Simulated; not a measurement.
**SiTe3: a trial structure relaxed**

Aim: relax a trial structure of SiTe3 and see where it ends.

Program: an electronic-structure code. Level of theory: DFT PBE, scalar-relativistic, plane waves, PAW. These are calculated values, not measurements.

1 further run of the same task is left out (it didn't finish).

## (1) The structure to begin with

Symmetry: Fm-3m, No. 225, cubic system. The conventional cell has a = 8.417 Å, b = 8.417 Å, c = 8.417 Å, α = 90.00°, β = 90.00°, γ = 90.00°. Around Si (site symmetry m-3m) lie 8 Te at 3.64 Å. Te (site symmetry -43m) is surrounded by 4 Te at 3.64 Å and 4 Si at 3.64 Å. Te (site symmetry m-3m) is surrounded by 8 Te at 3.64 Å.

Structure file:

```
Si Te
1.0
     0.00000    4.20832    4.20832
     4.20832    0.00000    4.20832
     4.20832    4.20832    0.00000
Si Te
1 3
Direct
  0.00000 0.00000 0.00000
  0.75000 0.75000 0.75000
  0.50000 0.50000 0.50000
  0.25000 0.25000 0.25000
```

Recipe of the guess: species swapped into a database cell of DyMg3 (Fm-3m, No. 225), with Si on the Dy sites and Te on the Mg sites. The dimensions are guesses.

## (2) Probe: one point on a coarse mesh

The input, input.yaml:

```yaml
crystal:
  lattice:
    - [0.0, 4.20832, 4.20832]
    - [4.20832, 0.0, 4.20832]
    - [4.20832, 4.20832, 0.0]
  atoms:
    - { symbol: Si, position: [0.0, 0.0, 0.0] }
    - { symbol: Te, position: [0.75, 0.75, 0.75] }
    - { symbol: Te, position: [0.5, 0.5, 0.5] }
    - { symbol: Te, position: [0.25, 0.25, 0.25] }
basis:
  ecutwfc: 420
kpoints:
  mp_grid: { grid: [4, 4, 4] }
hamiltonian:
  xc: pbe
scf:
  occupations: { method: gaussian, width: 0.1 }
  lower_state_search: "off"
output:
  forces: true
  stress: true
  eigenvalues: true
```

On the command line:

```sh
$ dft run input.yaml --threads 1 --pin off --max-ram 2560MiB --backend cpu --events-out ev --progress --plain --runs-dir out
```

What it wrote, shortened:

```text
[...]
SCF converged after 7 iterations
Free energy (F): -21571.949536 eV
[...]
E sigma→0 (E₀):  -21571.931118 eV
Entropy (-TS):   -0.036835 eV (-9.209 meV/atom)
Fermi energy:    5.836565 eV
[...]
--- Forces (eV/Å), atoms counted from 1 ---
  atom   1  Si    -0.00000000    -0.00000000     0.00000000
  atom   2  Te    -0.00000000    -0.00000000     0.00000000
  atom   3  Te     0.00000000    -0.00000000     0.00000000
  atom   4  Te     0.00000000    -0.00000000    -0.00000000
[...]
--- Stress (GPa, compression-positive) ---
       -8.512352       0.000000      -0.000000
        0.000000      -8.512352       0.000000
        0.000000       0.000000      -8.512352
  P = ⅓ Tr σ = -8.5124 GPa (-85.124 kbar)
--- Band table (eV; the first three rows and the last of 8) ---
[...]
```

Run time: 2 s. Hardware: 1 thread of AMD EPYC 7R32 (Zen 2), shared host; peak memory 0.4 GiB.

From the probe: pressure -8.5 GPa, largest force 0.00 eV/Å, gap on this mesh none (metal). A guess like this is first relaxed loosely on the coarse mesh.

## (3) A loose first relaxation

Changes to input.yaml since step 2:

```diff
@@ -23 +23,6 @@
   eigenvalues: true
+relax:
+  adjacent_minimum: "off"
+  f_tol: 0.04
+  max_steps: 70
+  cell: { stress_tol: 0.4 }
```

On the command line:

```sh
$ dft run input.yaml --threads 1 --pin off --max-ram 2560MiB --backend cpu --events-out ev --progress --plain --runs-dir out
```

What it wrote:

```text
Warning: RAYON_NUM_THREADS=1 ignored (pool sized by the plan → 1); use --threads N
Engine: dft, x86_64-unknown-linux-gnu
Pseudopotentials: kind: paw
Pseudopotential: Si, paw, valence charge 4, recommended cutoff 420 eV (normal), Si.paw
Pseudopotential: Te, paw, valence charge 16, recommended cutoff 420 eV (normal), Te.paw
Functional definition: PBE
  parameter kappa = 0.804
  parameter beta = 0.06672455060314922
  exchange = pbe_x(kappa = kappa, mu = beta*pi^2/3)
  correlation = pbe_c(beta = beta)
Crystal: 4 atoms, lattice volume = 149.058 Å³
Basis set: ecut = 420 eV, 2891 PW (Γ), exchange–correlation on 80×80×80 points (8 copies of the dense FFT grid, shifted against one another)
Bands: 32, of which v1, the nominal top of the filled ones, is band 26 counted from 1 (25 counted from 0)
Symmetry: 48 space group operations
Space group: Fm-3m (ITA 225), of the structure as read, at distance tolerance 5.3e-5 Å
k-points: 8 of 64
Non-local potential: Si, projectors of the file, l = 0: 2, l = 1: 2, l = 2: 2
Non-local potential: Te, projectors of the file, l = 0: 2, l = 1: 2, l = 2: 2, l = 3: 2
PAW form: soft (Blöchl's): semilocal exchange-correlation on the pseudo side does not see the compensation charge
PAW one-centre angular grid: Si, 110 points (default); XC on 64 Gauss nodes
PAW one-centre angular grid: Te, 590 points (default); XC on 64 Gauss nodes
Initial density: superposition of atomic densities (neutral atoms: chi_scale 0, normalization atom), corrected by the library's trained network
Initial wavefunctions: pseudopotential atomic-orbital guess
Functional: x = pbe(κ = 0.804, μ = 0.2195149727645171), c = pbe(β = 0.06672455060314922)
SCF iter   1: F=—  HF=-21571.949900 eV  |F-HF|=—  |Δ(HF+E_count)|=         —  Δρ=1.30e-3  dr2=6.13e-3  ethr=1.77e-3  ⟨swp⟩=8.2  Hψ=1181  notcnv=0
preconditioner: auto → Resta (q_TF=auto, 2.289 Å⁻¹)  ε∞=5.7  [insulator: Δε(μ)=0.215 eV  Ē_g=6.567 eV  σ=0.100 eV  W_gap=0.53  n_scr=26 (ndim 8)  ℏωp=14.3 eV  f_vac=0.000  D(μ)=7.23/eV (n_scr^D=58)  ε∞_Penn≈5.7]
SCF iter   2: F=—  HF=-21571.949097 eV  |F-HF|=—  |Δ(HF+E_count)|=   8.04e-4  Δρ=7.37e-4  dr2=1.74e-3  ethr=1.18e-5  ⟨swp⟩=2.0  Hψ=496  notcnv=0
SCF iter   3: F=—  HF=-21571.949494 eV  |F-HF|=—  |Δ(HF+E_count)|=   3.98e-4  Δρ=2.44e-4  dr2=1.22e-4  ethr=3.35e-6  ⟨swp⟩=2.8  Hψ=477  notcnv=0
SCF iter   4: F=—  HF=-21571.949542 eV  |F-HF|=—  |Δ(HF+E_count)|=   4.74e-5  Δρ=9.68e-5  dr2=1.12e-5  ethr=2.35e-7  ⟨swp⟩=2.1  Hψ=311  notcnv=0
SCF iter   5: F=—  HF=-21571.949536 eV  |F-HF|=—  |Δ(HF+E_count)|=   5.30e-6  Δρ=2.78e-5  dr2=1.29e-6  ethr=2.16e-8  ⟨swp⟩=2.0  Hψ=466  notcnv=0
SCF iter   6: F=—  HF=-21571.949536 eV  |F-HF|=—  |Δ(HF+E_count)|=   6.61e-7  Δρ=1.44e-5  dr2=2.45e-7  ethr=2.49e-9  ⟨swp⟩=2.0  Hψ=407  notcnv=0
SCF iter   7: F=-21571.949536 eV  HF=-21571.949536 eV  |F-HF|=8.18e-8  |Δ(HF+E_count)|=   1.98e-7  Δρ=6.69e-6  dr2=5.19e-8  ethr=1.92e-10  ⟨swp⟩=7.6  Hψ=988  notcnv=0
SCF 1 converged in 7 iterations: F = -21571.949536 eV  dr2 = 5.19e-8
relax step   1: F+E_penalty+E_count = -21571.94953554 eV  Δ(F+E_penalty+E_count) = +0.000e0 eV  max|allowed force component| = 3.433e-19 eV/Å  Δτ_max = 0.0000 Å  P = -8.512 GPa  Ω = 149.058 Å³  (7 SCF iters, dr2 threshold 1.00e-7 eV, accepted)
Crystal: 4 atoms, lattice volume = 128.304 Å³
Basis set: ecut = 420 eV, 2445 PW (Γ), exchange–correlation on 80×80×80 points (8 copies of the dense FFT grid, shifted against one another)
Initial density: handed on by an earlier stage of this run
Initial wavefunctions: those handed on with the density
iter 1 solved again at ethr=1.69e-4 eV; its pass at ethr=3.10e-3 eV (dr2=8.80e-2 eV) is discarded
SCF iter   1: F=—  HF=-21573.004632 eV  |F-HF|=—  |Δ(HF+E_count)|=         —  Δρ=4.09e-3  dr2=8.83e-2  ethr=1.69e-4  ⟨swp⟩=1.8  Hψ=1439  notcnv=0
preconditioner: auto → Resta (q_TF=auto, 2.347 Å⁻¹)  ε∞=5.7  [insulator: Δε(μ)=0.250 eV  Ē_g=7.072 eV  σ=0.100 eV  W_gap=0.63  n_scr=26 (ndim 8)  ℏωp=15.4 eV  f_vac=0.000  D(μ)=7.57/eV (n_scr^D=64)  ε∞_Penn≈5.7]
SCF iter   2: F=—  HF=-21572.992299 eV  |F-HF|=—  |Δ(HF+E_count)|=   1.23e-2  Δρ=2.35e-3  dr2=2.85e-2  ethr=1.69e-4  ⟨swp⟩=1.0  Hψ=256  notcnv=0
SCF iter   3: F=—  HF=-21572.986613 eV  |F-HF|=—  |Δ(HF+E_count)|=   5.69e-3  Δρ=2.16e-4  dr2=6.49e-5  ethr=5.49e-5  ⟨swp⟩=1.9  Hψ=292  notcnv=0
SCF iter   4: F=—  HF=-21572.986691 eV  |F-HF|=—  |Δ(HF+E_count)|=   7.85e-5  Δρ=4.19e-5  dr2=3.42e-6  ethr=1.25e-7  ⟨swp⟩=2.6  Hψ=409  notcnv=0
iter 5 did not close the SCF: its close was put off for the readings that it lacked (scf_convergence_deferred on its scf_iter line)
SCF iter   5: F=-21572.986692 eV  HF=-21572.986692 eV  |F-HF|=8.43e-8  |Δ(HF+E_count)|=   1.28e-6  Δρ=9.43e-6  dr2=1.82e-7  ethr=6.57e-9  ⟨swp⟩=2.0  Hψ=470  notcnv=0
SCF iter   6: F=-21572.986692 eV  HF=-21572.986692 eV  |F-HF|=7.37e-9  |Δ(HF+E_count)|=   1.81e-8  Δρ=3.18e-6  dr2=1.36e-8  ethr=3.50e-10  ⟨swp⟩=5.6  Hψ=1194  notcnv=0
SCF 2 converged in 6 iterations: F = -21572.986692 eV  dr2 = 1.36e-8
relax step   2: F+E_penalty+E_count = -21572.98669231 eV  Δ(F+E_penalty+E_count) = -1.037e0 eV  max|allowed force component| = 1.120e-18 eV/Å  Δτ_max = 0.0000 Å  P = -7.092 GPa  Ω = 128.304 Å³  energy of the carried Pulay correction = +2.237e-3 eV  (6 SCF iters, dr2 threshold 4.00e-7 eV, accepted)
Crystal: 4 atoms, lattice volume = 109.572 Å³
Basis set: ecut = 420 eV, 2109 PW (Γ), exchange–correlation on 80×80×80 points (8 copies of the dense FFT grid, shifted against one another)
iter 1 solved again at ethr=1.87e-4 eV; its pass at ethr=3.10e-3 eV (dr2=9.71e-2 eV) is discarded
SCF iter   1: F=—  HF=-21573.627653 eV  |F-HF|=—  |Δ(HF+E_count)|=         —  Δρ=4.79e-3  dr2=9.68e-2  ethr=1.87e-4  ⟨swp⟩=1.1  Hψ=1546  notcnv=0
preconditioner: auto → Resta (q_TF=auto, 2.410 Å⁻¹)  ε∞=5.7  [insulator: Δε(μ)=0.138 eV  Ē_g=7.689 eV  σ=0.100 eV  W_gap=0.64  n_scr=26 (ndim 8)  ℏωp=16.6 eV  f_vac=0.000  D(μ)=3.69/eV (n_scr^D=26)  ε∞_Penn≈5.7]
SCF iter   2: F=—  HF=-21573.612255 eV  |F-HF|=—  |Δ(HF+E_count)|=   1.54e-2  Δρ=2.80e-3  dr2=3.26e-2  ethr=1.86e-4  ⟨swp⟩=1.1  Hψ=257  notcnv=0
SCF iter   3: F=—  HF=-21573.604665 eV  |F-HF|=—  |Δ(HF+E_count)|=   7.59e-3  Δρ=2.45e-4  dr2=6.73e-5  ethr=6.28e-5  ⟨swp⟩=2.0  Hψ=316  notcnv=0
SCF iter   4: F=—  HF=-21573.604707 eV  |F-HF|=—  |Δ(HF+E_count)|=   4.22e-5  Δρ=5.31e-5  dr2=4.34e-6  ethr=1.29e-7  ⟨swp⟩=2.5  Hψ=397  notcnv=0
iter 5 did not close the SCF: its close was put off for the readings that it lacked (scf_convergence_deferred on its scf_iter line)
SCF iter   5: F=-21573.604707 eV  HF=-21573.604707 eV  |F-HF|=1.94e-8  |Δ(HF+E_count)|=   4.01e-7  Δρ=1.03e-5  dr2=9.22e-8  ethr=8.34e-9  ⟨swp⟩=2.0  Hψ=464  notcnv=0
SCF iter   6: F=-21573.604707 eV  HF=-21573.604707 eV  |F-HF|=3.64e-9  |Δ(HF+E_count)|=   3.47e-8  Δρ=3.10e-6  dr2=9.99e-9  ethr=1.77e-10  ⟨swp⟩=4.8  Hψ=1072  notcnv=0
SCF 3 converged in 6 iterations: F = -21573.604707 eV  dr2 = 9.99e-9
relax step   3: F+E_penalty+E_count = -21573.60470736 eV  Δ(F+E_penalty+E_count) = -6.180e-1 eV  max|allowed force component| = 6.144e-19 eV/Å  Δτ_max = 0.0000 Å  P = -2.639 GPa  Ω = 109.572 Å³  energy of the carried Pulay correction = +4.566e-3 eV  (6 SCF iters, dr2 threshold 4.00e-7 eV, accepted)
Crystal: 4 atoms, lattice volume = 100.868 Å³
Basis set: ecut = 420 eV, 1989 PW (Γ), exchange–correlation on 80×80×80 points (8 copies of the dense FFT grid, shifted against one another)
iter 1 solved again at ethr=4.26e-5 eV; its pass at ethr=3.10e-3 eV (dr2=2.22e-2 eV) is discarded
SCF iter   1: F=—  HF=-21573.642740 eV  |F-HF|=—  |Δ(HF+E_count)|=         —  Δρ=2.53e-3  dr2=2.24e-2  ethr=4.26e-5  ⟨swp⟩=1.9  Hψ=1354  notcnv=0
preconditioner: auto → Resta (q_TF=auto, 2.443 Å⁻¹)  ε∞=5.6  [insulator: Δε(μ)=0.239 eV  Ē_g=8.084 eV  σ=0.100 eV  W_gap=0.72  n_scr=26 (ndim 8)  ℏωp=17.3 eV  f_vac=0.000  D(μ)=2.19/eV (n_scr^D=14)  ε∞_Penn≈5.6]
SCF iter   2: F=—  HF=-21573.637659 eV  |F-HF|=—  |Δ(HF+E_count)|=   5.08e-3  Δρ=1.01e-3  dr2=2.99e-3  ethr=4.26e-5  ⟨swp⟩=1.8  Hψ=277  notcnv=0
SCF iter   3: F=—  HF=-21573.637044 eV  |F-HF|=—  |Δ(HF+E_count)|=   6.15e-4  Δρ=2.93e-4  dr2=7.37e-5  ethr=5.75e-6  ⟨swp⟩=2.0  Hψ=318  notcnv=0
SCF iter   4: F=—  HF=-21573.637052 eV  |F-HF|=—  |Δ(HF+E_count)|=   8.50e-6  Δρ=5.24e-5  dr2=2.97e-6  ethr=1.42e-7  ⟨swp⟩=2.2  Hψ=317  notcnv=0
SCF iter   5: F=-21573.637052 eV  HF=-21573.637052 eV  |F-HF|=6.13e-9  |Δ(HF+E_count)|=   2.48e-7  Δρ=1.06e-5  dr2=9.20e-8  ethr=7.69e-10  ⟨swp⟩=7.2  Hψ=1184  notcnv=0
SCF 4 converged in 5 iterations: F = -21573.637052 eV  dr2 = 9.20e-8
relax step   4: F+E_penalty+E_count = -21573.63705227 eV  Δ(F+E_penalty+E_count) = -3.234e-2 eV  max|allowed force component| = 2.024e-18 eV/Å  Δτ_max = 0.0000 Å  P = +1.890 GPa  Ω = 100.868 Å³  energy of the carried Pulay correction = +5.767e-3 eV  (5 SCF iters, dr2 threshold 4.00e-7 eV, accepted)
Crystal: 4 atoms, lattice volume = 104.326 Å³
Basis set: ecut = 420 eV, 2085 PW (Γ), exchange–correlation on 80×80×80 points (8 copies of the dense FFT grid, shifted against one another)
iter 1 solved again at ethr=7.50e-6 eV; its pass at ethr=3.10e-3 eV (dr2=3.90e-3 eV) is discarded
SCF iter   1: F=—  HF=-21573.655024 eV  |F-HF|=—  |Δ(HF+E_count)|=         —  Δρ=1.05e-3  dr2=4.02e-3  ethr=7.50e-6  ⟨swp⟩=1.5  Hψ=1322  notcnv=0
preconditioner: auto → Resta (q_TF=auto, 2.429 Å⁻¹)  ε∞=5.6  [insulator: Δε(μ)=0.189 eV  Ē_g=7.952 eV  σ=0.100 eV  W_gap=0.75  n_scr=26 (ndim 8)  ℏωp=17.1 eV  f_vac=0.000  D(μ)=2.79/eV (n_scr^D=14)  ε∞_Penn≈5.6]
SCF iter   2: F=—  HF=-21573.654126 eV  |F-HF|=—  |Δ(HF+E_count)|=   8.98e-4  Δρ=4.25e-4  dr2=5.40e-4  ethr=7.50e-6  ⟨swp⟩=1.5  Hψ=271  notcnv=0
SCF iter   3: F=—  HF=-21573.654028 eV  |F-HF|=—  |Δ(HF+E_count)|=   9.84e-5  Δρ=1.32e-4  dr2=1.53e-5  ethr=1.04e-6  ⟨swp⟩=2.0  Hψ=317  notcnv=0
SCF iter   4: F=—  HF=-21573.654036 eV  |F-HF|=—  |Δ(HF+E_count)|=   7.64e-6  Δρ=3.33e-5  dr2=1.35e-6  ethr=2.93e-8  ⟨swp⟩=2.2  Hψ=362  notcnv=0
SCF iter   5: F=-21573.654035 eV  HF=-21573.654036 eV  |F-HF|=1.61e-8  |Δ(HF+E_count)|=   1.03e-7  Δρ=6.78e-6  dr2=5.51e-8  ethr=7.69e-10  ⟨swp⟩=7.2  Hψ=1135  notcnv=0
SCF 5 converged in 5 iterations: F = -21573.654035 eV  dr2 = 5.51e-8
relax step   5: F+E_penalty+E_count = -21573.65403549 eV  Δ(F+E_penalty+E_count) = -1.698e-2 eV  max|allowed force component| = 1.156e-18 eV/Å  Δτ_max = 0.0000 Å  P = -0.199 GPa  Ω = 104.326 Å³  energy of the carried Pulay correction = +5.280e-3 eV  (5 SCF iters, dr2 threshold 4.00e-7 eV, accepted)
Basis set: ecut = 420 eV, 2085 PW (Γ), exchange–correlation on 72×72×72 points (8 copies of the dense FFT grid, shifted against one another)
Initial wavefunctions: pseudopotential atomic-orbital guess (no wavefunctions were taken with the density)
iter 1 solved again at ethr=1.73e-7 eV; its pass at ethr=3.10e-3 eV (dr2=9.02e-5 eV) is discarded
SCF iter   1: F=—  HF=-21573.650800 eV  |F-HF|=—  |Δ(HF+E_count)|=         —  Δρ=1.70e-4  dr2=3.89e-6  ethr=1.73e-7  ⟨swp⟩=3.0  Hψ=1765  notcnv=0
preconditioner: auto → Resta (q_TF=auto, 2.429 Å⁻¹)  ε∞=5.6  [insulator: Δε(μ)=0.189 eV  Ē_g=7.944 eV  σ=0.100 eV  W_gap=0.74  n_scr=26 (ndim 8)  ℏωp=17.1 eV  f_vac=0.000  D(μ)=2.73/eV (n_scr^D=14)  ε∞_Penn≈5.6]
SCF iter   2: F=—  HF=-21573.650790 eV  |F-HF|=—  |Δ(HF+E_count)|=   1.02e-5  Δρ=8.63e-5  dr2=1.06e-6  ethr=7.49e-9  ⟨swp⟩=2.0  Hψ=429  notcnv=0
SCF iter   3: F=—  HF=-21573.650793 eV  |F-HF|=—  |Δ(HF+E_count)|=   2.91e-6  Δρ=1.78e-5  dr2=8.00e-8  ethr=2.04e-9  ⟨swp⟩=2.0  Hψ=466  notcnv=0
SCF iter   4: F=-21573.650793 eV  HF=-21573.650793 eV  |F-HF|=5.17e-10  |Δ(HF+E_count)|=   1.08e-7  Δρ=1.41e-6  dr2=1.19e-9  ethr=4.92e-12  ⟨swp⟩=5.4  Hψ=1241  notcnv=0
SCF 6 converged in 4 iterations: F = -21573.650793 eV  dr2 = 1.19e-9
relax step   6: F+E_penalty+E_count = -21573.65079263 eV  Δ(F+E_penalty+E_count) = +3.243e-3 eV  max|allowed force component| = 1.156e-18 eV/Å  Δτ_max = 0.0000 Å  P = -0.216 GPa  Ω = 104.326 Å³  stress off target by 2.16e-1 GPa  SCF on the basis re-selected at this cell (its energy is not comparable with the rows above)  (4 SCF iters)
basis re-selected at this cell: Δ(F+E_penalty+E_count) = +3.243e-3 eV, ΔP = -0.017 GPa vs the last step (what re-selecting the basis moved, of the pressure what is left beyond the Pulay correction that the steps carried, after the strain that the cell walked since its last selection, with what the two solves' SCF thresholds leave and, on support functions, any second-order correction that the steps lacked; it is no measure of the basis error at this ecutwfc). The dense FFT grid was sized anew with the basis: this SCF ran on 36×36×36 points, the steps before it on 40×40×40, so part of this shift can come from that change (see relax.cell in the input reference). This SCF's stress stands 2.16e-1 GPa from its target on what of the cell is left free (relax.cell.stress_tol is 4.00e-1 GPa) and its largest allowed force component is 1.16e-18 eV/Å (relax.f_tol is 4.00e-2 eV/Å): within both
SCF converged after 4 iterations
Free energy (F): -21573.650793 eV
Harris-Foulkes:  -21573.650793 eV  (|F-HF|=5.17e-10)
Internal energy: -21573.637156 eV  (E = F + TS)
E sigma→0 (E₀):  -21573.643974 eV
Entropy (-TS):   -0.013637 eV (-3.409 meV/atom)
Fermi energy:    10.808873 eV
--- Per-component energies (eV) ---
  E_band       = -687.522570
  E_kinetic    = 576.484586
  E_local      = -3530.415916  (includes V_loc(G=0)·N_el)
  E_nonlocal   = -905.890922
  E_hartree    = 2334.284568
  E_xc         = -426.838576
  E_vxc        = -357.378164  (∫ρ·V_xc dr)
  E_paw        = -14497.109561  (= ΣΔE_a)
  E_vpaw       = -1138.892959  (= ΣTr[D̂ρ^β])
  E_aug_tail   = -0.000484  (compensation charges beyond the density's cutoff)
  E_ewald      = -5124.150852
  E_smearing   = -0.013637  (= −TS)
  E_closure    = -0.000000  (closes the sum)
  Σ components = -21573.650793   (vs F -21573.650793, Δ=0.00e0)
--- Forces (eV/Å), atoms counted from 1 ---
  atom   1  Si    -0.00000000     0.00000000     0.00000000
  atom   2  Te    -0.00000000    -0.00000000    -0.00000000
  atom   3  Te     0.00000000     0.00000000    -0.00000000
  atom   4  Te     0.00000000     0.00000000    -0.00000000
  max |Σ_I F_I| component: 6.51e-19 eV/Å
--- Stress (GPa, compression-positive) ---
       -0.215921      -0.000000      -0.000000
       -0.000000      -0.215921      -0.000000
       -0.000000      -0.000000      -0.215921
  P = ⅓ Tr σ = -0.2159 GPa (-2.159 kbar)
--- Band table (eV; the first three rows and the last of 8) ---
  k-point 0: bands = ["-27.0281", "-27.0281", "-27.0277", "-27.0277", "-27.0277", "-26.5152", "-26.5152", "-26.5083", "-26.5083", "-26.5083", "-26.5028", "-26.5028", "-26.5028", "-26.5012", "-26.5012", "-3.2906", "0.5939", "1.3529", "5.2337", "7.1091", "7.1091", "7.1091", "7.1553", "7.1553", "7.1553", "8.6878", "8.6878", "8.6878", "13.5295", "13.5295", "14.7754", "14.7754"]
  k-point 1: bands = ["-27.0280", "-27.0280", "-27.0277", "-27.0277", "-27.0275", "-26.5133", "-26.5133", "-26.5074", "-26.5074", "-26.5072", "-26.5041", "-26.5035", "-26.5035", "-26.5032", "-26.5032", "-2.8698", "0.0832", "0.8584", "4.3499", "6.3253", "6.3253", "6.5341", "7.4787", "7.4787", "9.3517", "9.3517", "9.7177", "11.0232", "12.4188", "14.0116", "14.0116", "15.1288"]
  k-point 2: bands = ["-27.0280", "-27.0280", "-27.0278", "-27.0278", "-27.0273", "-26.5084", "-26.5084", "-26.5083", "-26.5083", "-26.5060", "-26.5060", "-26.5059", "-26.5056", "-26.5047", "-26.5047", "-2.0195", "-1.0656", "0.6047", "3.7048", "6.1133", "6.1133", "7.0694", "7.0694", "8.5039", "8.8804", "11.2025", "11.2025", "12.1643", "12.1643", "12.3363", "13.5058", "18.4784"]
  k-point 7: bands = ["-27.0280", "-27.0279", "-27.0278", "-27.0275", "-27.0275", "-26.5123", "-26.5123", "-26.5073", "-26.5072", "-26.5052", "-26.5052", "-26.5046", "-26.5044", "-26.5044", "-26.5033", "-1.1660", "-0.7642", "-0.7642", "2.5536", "6.4309", "6.4309", "6.7394", "6.9152", "10.5814", "10.5815", "11.0789", "11.0789", "12.1797", "12.7259", "12.7259", "12.9062", "17.6396"]
--- Relaxed structure (5 steps of the walk, 5 accepted, 1 SCFs on fresh bases) ---
  F+E_penalty+E_count = -21573.65079263 eV   max|allowed force component| = 1.156e-18 eV/Å   (the final SCF, on the basis selected at the relaxed cell)
  cell:  # Å, volume = 104.3259 Å³
    - [-2.649593457105707e-33, 3.736406170124194, 3.736406170124194]
    - [3.736406170124194, -3.821529024671693e-33, 3.736406170124194]
    - [3.736406170124194, 3.736406170124194, 2.1382117680737565e-50]
  atoms:
    - { symbol: Si, position: [1.2106466314797666e-35, -3.18944052000303e-36, 3.457593744280034e-36] }
    - { symbol: Te, position: [0.7499999999999999, 0.7499999999999999, 0.7499999999999999] }
    - { symbol: Te, position: [0.49999999999999994, 0.49999999999999994, 0.49999999999999994] }
    - { symbol: Te, position: [0.24999999999999997, 0.24999999999999997, 0.24999999999999997] }
```

Run time: 11 s. Hardware: 1 thread of AMD EPYC 7R32 (Zen 2), shared host; peak memory 0.42 GiB.

Step by step:

```
step  E - E(step 1) (eV/cell)  largest force component (eV/Å)  pressure (GPa)  volume (Å³)
   1                   0.0000                          0.0000           -8.51       149.06
   2                  -1.0372                          0.0000           -7.09       128.30
   3                  -1.6552                          0.0000           -2.64       109.57
   4                  -1.6875                          0.0000            1.89       100.87
   5                  -1.7045                          0.0000           -0.20       104.33
   6                  -1.7013                          0.0000           -0.22       104.33
```

Step 1 is the start. Step 6 repeats the geometry before it on a plane-wave basis chosen anew for that cell, so its energy need not be comparable with the rows above.

Lengths and angles in the start's conventional setting:

|  | before | after | change |
| --- | --- | --- | --- |
| a (Å) | 8.417 | 7.473 | -11.2 % |
| b (Å) | 8.417 | 7.473 | -11.2 % |
| c (Å) | 8.417 | 7.473 | -11.2 % |
| volume (Å³/atom) | 37.26 | 26.08 | -30.0 % |
| shortest distance (Å) | 3.645 | 3.236 | -11.2 % |
| space group (0.01 Å) | Fm-3m | Fm-3m | same |

The run keeps the 48 symmetry operations of the start, so it could not have lowered the symmetry.

(Continued in part 2 of 2.)
